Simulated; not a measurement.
Debugging a rigid scan of one bond length of CH₇NSn, SMILES [CH3][SnH2][NH2] (the Python package of the program (0.2.0)).

Contents of `ch7nsn.xyz`:
```text
10

C    -1.29890    0.67400   -0.57970
Sn    0.12470   -0.73980   -0.04880
N     1.44590    0.11640    1.24020
H    -1.99990    0.27430   -1.29870
H    -0.84890    1.57580   -1.09670
H    -1.87930    1.07900    0.31790
H     0.99460   -1.27620   -1.48140
H    -0.61370   -2.08130    0.72070
H     1.93290    0.92320    0.78460
H     2.22580   -0.59640    1.44500
```

`scan_ch7nsn.py`:
```python
# -*- coding: utf-8 -*-
'''Potential curve of CH7NSn along one bond.'''

import dft
import matplotlib.pyplot as plt
import numpy as np


def main():
    molecule = dft.Crystal.molecule_from_extxyz('ch7nsn.xyz')

    symbols = [site.symbol for site in molecule.cartesian_sites]
    start = np.array([site.position_ang for site in molecule.cartesian_sites])
    axis = (start[3] - start[0]) / np.linalg.norm(start[3] - start[0])
    moving = [3]
    lengths, energies = [0.92, 0.99, 1.08, 1.19, 1.35, 1.62, 1.95, 2.38], []
    for length in lengths:
        xyz = start.copy()
        xyz[moving] += (length - np.linalg.norm(start[3] - start[0])) * axis
        point = dft.Crystal.molecule()
        for symbol, xyz in zip(symbols, xyz):
            point = point.atom(symbol, xyz.tolist())
        setup = (
            point.calculation()
            .basis(gaussian='def2-SVP')
            .functional('pbe0')
        )
        r = setup.report
        energies.append(r['free_energy_ev'])
        print(f'r = {length:6.3f} A  E = {energies[-1]:.5f} eV  <S^2> = {abs(r["mean_field"]["state"]["spin_squared"]):.3f}')

    print('energy above the lowest point (eV):', [round(e - min(energies), 3) for e in energies])
    plt.figure(figsize=(4.5, 3))
    plt.plot(lengths, np.array(energies) - min(energies), 'o-')
    plt.xlabel('bond length (A)')
    plt.ylabel('E - E(min) (eV)')
    plt.tight_layout()
    plt.savefig('scan.png', dpi=100)


if __name__ == '__main__':
    main()
```

```console
$ python scan_ch7nsn.py
Traceback (most recent call last):
  File "scan_ch7nsn.py", line 42, in <module>
    main()
    ~~~~^^
  File "scan_ch7nsn.py", line 28, in main
    r = setup.report
        ^^^^^^^^^^^^
AttributeError: 'Calculation' object has no attribute 'report'
$ echo $?
1
```

Why does it end like this?

The fault: the calculation is never run. The correction:

The script, `scan_ch7nsn.py`:
```python
# -*- coding: utf-8 -*-
'''Potential curve of CH7NSn along one bond.'''

import dft
import matplotlib.pyplot as plt
import numpy as np


def main():
    molecule = dft.Crystal.molecule_from_extxyz('ch7nsn.xyz')

    symbols = [site.symbol for site in molecule.cartesian_sites]
    start = np.array([site.position_ang for site in molecule.cartesian_sites])
    axis = (start[3] - start[0]) / np.linalg.norm(start[3] - start[0])
    moving = [3]
    lengths, energies = [0.92, 0.99, 1.08, 1.19, 1.35, 1.62, 1.95, 2.38], []
    for length in lengths:
        xyz = start.copy()
        xyz[moving] += (length - np.linalg.norm(start[3] - start[0])) * axis
        point = dft.Crystal.molecule()
        for symbol, xyz in zip(symbols, xyz):
            point = point.atom(symbol, xyz.tolist())
        setup = (
            point.calculation()
            .basis(gaussian='def2-SVP')
            .functional('pbe0')
        )
        r = setup.run(threads=1).report
        energies.append(r['free_energy_ev'])
        print(f'r = {length:6.3f} A  E = {energies[-1]:.5f} eV  <S^2> = {abs(r["mean_field"]["state"]["spin_squared"]):.3f}')

    print('energy above the lowest point (eV):', [round(e - min(energies), 3) for e in energies])
    plt.figure(figsize=(4.5, 3))
    plt.plot(lengths, np.array(energies) - min(energies), 'o-')
    plt.xlabel('bond length (A)')
    plt.ylabel('E - E(min) (eV)')
    plt.tight_layout()
    plt.savefig('scan.png', dpi=100)


if __name__ == '__main__':
    main()
```

The mended script runs so:

`python scan_ch7nsn.py` gives:
```text
r =  0.920 A  E = -8466.00761 eV  <S^2> = 0.000
r =  0.990 A  E = -8466.54662 eV  <S^2> = 0.000
r =  1.080 A  E = -8466.79737 eV  <S^2> = 0.000
r =  1.190 A  E = -8466.69089 eV  <S^2> = 0.000
r =  1.350 A  E = -8466.12956 eV  <S^2> = 0.000
r =  1.620 A  E = -8464.85504 eV  <S^2> = 0.000
r =  1.950 A  E = -8463.39153 eV  <S^2> = 0.000
r =  2.380 A  E = -8461.94138 eV  <S^2> = 0.000
energy above the lowest point (eV): [0.79, 0.251, 0.0, 0.106, 0.668, 1.942, 3.406, 4.856]
```

Notes:
- Total energies depend on the basis set; only differences at equal settings carry meaning.
- The rest of the molecule is held rigid at a force-field or estimated start geometry, and the basis set is modest; single-reference methods fail as a bond breaks.
- def2 sets replace the cores of elements past krypton by effective core potentials.
- The orbitals are restricted, so S² is zero by construction.
- Toward dissociation an unrestricted state can lie under the restricted one, by tenths of an eV for polar bonds under a functional and by 1 to 2 eV or more for others.
- Finished in 20 s on 1 thread of Arm Neoverse V1, with other jobs on the host, peak memory 0.26 GiB.

(A comment or docstring line of the script was reworded after the run, the code is as it ran; lines on the test bed's own set-up are left out of the output.)
